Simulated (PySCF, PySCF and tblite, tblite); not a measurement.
**C7H5NO: a path driven as rotation about a bond, and NMR exchange**

How fast is rotation about a bond in C7H5NO (`C#C/C=C1C=C/1NC=O`), and when do the exchanging lines merge?

Programs: PySCF 2.14.0 with density-fitted response routines of our own, and tblite 0.8.0. All values are computed, except where a source is named. Atoms count from 0 throughout.

## (1) The starting structure

14 atoms, charge 0, multiplicity 1; geometry from: force field or distance geometry start.

Bonds of the start (Å): C0–C1 1.20, C0–H9 1.07, C1–C2 1.42, C2–C3 1.30, C2–H10 1.09, C3–C4 1.39, C3–C5 1.37, C4–C5 1.31, C4–H11 1.05, C5–N6 1.32, C7–H13 1.11, C7–O8 1.22, N6–C7 1.38, N6–H12 1.02.

## (2) GFN2-xTB relaxation, start minimum

Job settings and geometry (Å):

```
{"job": {"xc": "GFN2-xTB", "basis": "xTB", "kind": "relax"}, "charge": 0, "multiplicity": 1}
C     -2.988100    -1.637100     0.190100
C     -2.512900    -0.550100    -0.010600
C     -1.929400     0.721800    -0.225400
C     -0.640500     0.921800    -0.218300
C      0.471500     1.756400    -0.320700
C      0.649000     0.487400    -0.072400
N      1.446500    -0.539400     0.164000
C      2.822100    -0.455600     0.215100
O      3.508600     0.534100     0.044900
H     -3.440600    -2.590800     0.364800
H     -2.609300     1.556400    -0.423600
H      0.944500     2.681200    -0.488600
H      1.007200    -1.441600     0.336700
H      3.270900    -1.445100     0.421700
```

The run is started by

```console
$ OMP_NUM_THREADS=1 python ens_run.py task.json out
```

This one command runs the whole study; its stages follow in the order run.

What it wrote:

```text
step      E/eV     max force
  0    -661.96884    3.425
  1    -661.97575    4.623
  2    -662.20150    0.802
  3    -662.21371    1.172
  4    -662.22816    0.930
  5    -662.23827    0.754
  6    -662.24748    0.284
  7    -662.25293    0.232
  8    -662.25497    0.207
  9    -662.25649    0.103
 10    -662.25765    0.084
 11    -662.25809    0.073
 12    -662.25842    0.036
 13    -662.25859    0.029
 14    -662.25870    0.029
 15    -662.25876    0.019
 16    -662.25878    0.013
 17    -662.25880    0.010
 18    -662.25881    0.011
 19    -662.25882    0.012
 20    -662.25884    0.013
 21    -662.25885    0.010
 22    -662.25886    0.008
 23    -662.25886    0.006
 24    -662.25887    0.007
 25    -662.25887    0.007
 26    -662.25888    0.008
 27    -662.25889    0.008
 28    -662.25890    0.005
 29    -662.25890    0.008
 30    -662.25890    0.008
 31    -662.25891    0.008
 32    -662.25891    0.009
 33    -662.25892    0.007
 34    -662.25892    0.005
 35    -662.25892    0.003
 36    -662.25892    0.003
 37    -662.25893    0.003
 38    -662.25893    0.003
```

The energy fell by 0.290 eV, and the atoms moved 0.04 Å (root mean square).

## (3) Relaxed scan, rotation

Job settings and geometry (Å):

```
{"job": {"xc": "GFN2-xTB", "basis": "xTB", "coordinate": [["t", [4, 5, 6, 7], 0.25], ["t", [4, 5, 6, 12], 0.25], ["t", [3, 5, 6, 7], 0.25], ["t", [3, 5, 6, 12], 0.25]], "kind": "drive"}, "charge": 0, "multiplicity": 1}
C     -2.993024    -1.632435     0.190031
C     -2.528094    -0.541806    -0.005199
C     -1.984151     0.739196    -0.234642
C     -0.678086     0.958673    -0.220070
C      0.510719     1.775284    -0.329390
C      0.672852     0.477417    -0.065493
N      1.480390    -0.578717     0.178290
C      2.848779    -0.481553     0.217670
O      3.471396     0.526982     0.044579
H     -3.413043    -2.578348     0.358626
H     -2.681920     1.542656    -0.424785
H      0.948441     2.727132    -0.498983
H      1.034046    -1.473234     0.335415
H      3.311019    -1.461720     0.431788
```

What it wrote:

```text
point  coordinate     E/eV
  0     14.500     -662.23446
  1     29.200     -662.17144
  2     44.100     -662.07664
  3     59.100     -661.97135
  4     74.300     -661.87992
  5     89.800     -661.82982
  6    105.300     -661.83884
  7    120.600     -661.89877
  8    135.700     -661.98159
  9    150.500     -662.05748
 10    165.300     -662.10667
 11    179.900     -662.12295
```

The highest point is number 5, 9.3 kcal/mol above the first.

## (4) Nudged elastic band, leg 1

Changed since step 3:

```diff
@@ -1,2 +1,2 @@
-{"job": {"xc": "GFN2-xTB", "basis": "xTB", "coordinate": [["t", [4, 5, 6, 7], 0.25], ["t", [4, 5, 6, 12], 0.25], ["t", [3, 5, 6, 7], 0.25], ["t", [3, 5, 6, 12], 0.25]], "kind": "drive"}, "charge": 0, "multiplicity": 1}
+{"job": {"xc": "GFN2-xTB", "basis": "xTB", "kind": "neb"}, "charge": 0, "multiplicity": 1}
 C     -2.993024    -1.632435     0.190031
```

What it wrote:

```text
image   E - E0 / eV
  0       0.0000
  1       0.0862
  2       0.2914
  3       0.4334
  4       0.3350
  5       0.1871
  6       0.1353
```

The highest point is number 3, 10.0 kcal/mol above the first.

## (5) Saddle search, leg 1

Job settings and geometry (Å):

```
{"job": {"xc": "GFN2-xTB", "basis": "xTB", "kind": "saddle"}, "charge": 0, "multiplicity": 1}
C     -2.832806    -1.580707     0.629745
C     -2.365949    -0.519668     0.317103
C     -1.868659     0.741883    -0.075385
C     -0.600553     0.955379    -0.373181
C      0.485091     1.828031    -0.815260
C      0.785425     0.566183    -0.551562
N      1.750141    -0.425264    -0.464371
C      2.395865    -0.722128     0.694213
O      2.256584    -0.145740     1.736740
H     -3.228220    -2.510688     0.909858
H     -2.590458     1.547293    -0.126076
H      0.788218     2.796694    -1.133182
H      1.932984    -0.962012    -1.300038
H      3.092335    -1.569256     0.551397
```

What it wrote:

```text
step      E/eV     max force
  0    -661.82550   0.0315
  1    -661.82782   0.0652
  2    -661.82632   0.0295
  3    -661.82756   0.0277
  4    -661.82839   0.0626
  5    -661.82809   0.0099
  6    -661.82845   0.0133
  7    -661.82848   0.0070
  8    -661.82848   0.0000
lowest wavenumbers (cm-1): -128.7 61.8 104.1 132.6 183.4 260.0
```

Point group C1; 1 imaginary mode, 129i cm⁻¹, carried by O8, H12, C4. Steps downhill from it reached both ends.

## (6) Saddle search, other pyramid

Job settings and geometry (Å):

```
{"job": {"xc": "GFN2-xTB", "basis": "xTB", "kind": "saddle"}, "charge": 0, "multiplicity": 1}
C     -2.714279    -1.593463     0.652322
C     -2.311417    -0.513666     0.315368
C     -1.859041     0.760494    -0.091930
C     -0.595640     0.995811    -0.392363
C      0.494172     1.863203    -0.834205
C      0.787583     0.599770    -0.570139
N      1.734628    -0.407302    -0.476412
C      2.158949    -1.111272    -1.559343
O      1.712468    -1.018007    -2.668575
H     -3.065932    -2.532786     0.958132
H     -2.600196     1.547246    -0.143863
H      0.803025     2.833885    -1.140911
H      2.191986    -0.524268     0.416453
H      2.965434    -1.814486    -1.280565
```

What it wrote:

```text
step      E/eV     max force
  0    -661.82675   0.2386
  1    -661.83226   0.2483
  2    -661.82853   0.3354
  3    -661.82675   0.1624
  4    -661.82771   0.2223
  5    -661.82740   0.1049
  6    -661.82847   0.0444
  7    -661.82848   0.0022
lowest wavenumbers (cm-1): -128.9 61.8 104.1 132.7 183.3 260.0
```

Point group C1; 1 imaginary mode, 129i cm⁻¹, carried by O8, H12, C4. Steps downhill from it reached both ends.

## (7) Shieldings, start: PBE0/pcSseg-1 in tetrahydrofuran

Job settings and geometry (Å):

```
{"job": {"kind": "nmr", "xc": "PBE0", "basis": "pcSseg-1", "solvent": "tetrahydrofuran", "pop": false}, "charge": 0, "multiplicity": 1}
C     -2.993024    -1.632435     0.190031
C     -2.528094    -0.541806    -0.005199
C     -1.984151     0.739196    -0.234642
C     -0.678086     0.958673    -0.220070
C      0.510719     1.775284    -0.329390
C      0.672852     0.477417    -0.065493
N      1.480390    -0.578717     0.178290
C      2.848779    -0.481553     0.217670
O      3.471396     0.526982     0.044579
H     -3.413043    -2.578348     0.358626
H     -2.681920     1.542656    -0.424785
H      0.948441     2.727132    -0.498983
H      1.034046    -1.473234     0.335415
H      3.311019    -1.461720     0.431788
```

What it wrote:

```text
coarse grid: 12856 points
cycle   1  E = -398.8484695226  dE =  1.951e+00  |g| = 8.541e-01  |ddm| = 3.835e+00
cycle   2  E = -398.4709197740  dE =  3.775e-01  |g| = 1.630e+00  |ddm| = 1.973e+00
cycle   3  E = -398.9988685342  dE = -5.279e-01  |g| = 1.602e-01  |ddm| = 1.355e+00
cycle   4  E = -399.0040180485  dE = -5.150e-03  |g| = 5.938e-02  |ddm| = 1.836e-01
cycle   5  E = -399.0047113817  dE = -6.933e-04  |g| = 2.452e-02  |ddm| = 6.509e-02
cycle   6  E = -399.0048541279  dE = -1.427e-04  |g| = 4.274e-03  |ddm| = 2.335e-02
cycle   7  E = -399.0048579637  dE = -3.836e-06  |g| = 1.797e-03  |ddm| = 4.850e-03
final grid: 127520 points
cycle   8  E = -399.0681837147  dE = -2.106e-05  |g| = 1.179e-02  |ddm| = 5.248e-02
cycle   9  E = -399.0681296844  dE =  5.403e-05  |g| = 2.103e-02  |ddm| = 2.111e-02
cycle  10  E = -399.0682102582  dE = -8.057e-05  |g| = 1.794e-03  |ddm| = 1.373e-02
cycle  11  E = -399.0682109741  dE = -7.159e-07  |g| = 3.448e-04  |ddm| = 1.637e-03
cycle  12  E = -399.0682109985  dE = -2.439e-08  |g| = 1.454e-04  |ddm| = 4.363e-04
cycle  13  E = -399.0682110036  dE = -5.053e-09  |g| = 3.446e-05  |ddm| = 1.405e-04
cycle  14  E = -399.0682110038  dE = -2.408e-10  |g| = 8.678e-06  |ddm| = 3.245e-05
converged SCF energy = -399.0682110038

GIAO shielding tensors (ppm)
atom      isotropic    diamagn.    paramagn.     s11        s22        s33       span
  0 C      107.523     259.411    -151.888     37.056     68.171    217.342    180.286
  1 C       97.088     258.268    -161.180     -4.870      2.058    294.075    298.945
  2 C      130.388     255.479    -125.091     79.256    141.180    170.727     91.471
  3 C       56.349     251.816    -195.466    -75.536     40.406    204.178    279.714
  4 C       73.783     256.470    -182.688    -10.395     48.341    183.402    193.798
  5 C       47.340     252.630    -205.290    -60.505     30.821    171.705    232.210
  6 N      110.297     330.637    -220.340    -22.491    174.568    178.813    201.304
  7 C       22.176     240.755    -218.578    -74.381     47.954     92.956    167.337
  8 O     -118.340     399.800    -518.140   -466.459   -245.229    356.669    823.128
  9 H       29.064      34.961      -5.897     24.728     25.095     37.370     12.642
 10 H       27.228      27.459      -0.232     21.987     28.669     31.027      9.041
 11 H       24.409      33.661      -9.252     22.964     24.128     26.134      3.170
 12 H       23.220      34.957     -11.737     18.407     24.986     26.267      7.859
 13 H       23.129      24.202      -1.073     18.944     23.575     26.868      7.923
```

Wall time 25 s (1 thread of Intel Xeon Platinum 8488C, shared host); peak memory 0.91 GiB.

Key values: HOMO -5.89 eV, LUMO -1.02 eV; dipole 2.89 D.

(Continued in part 2 of 2.)
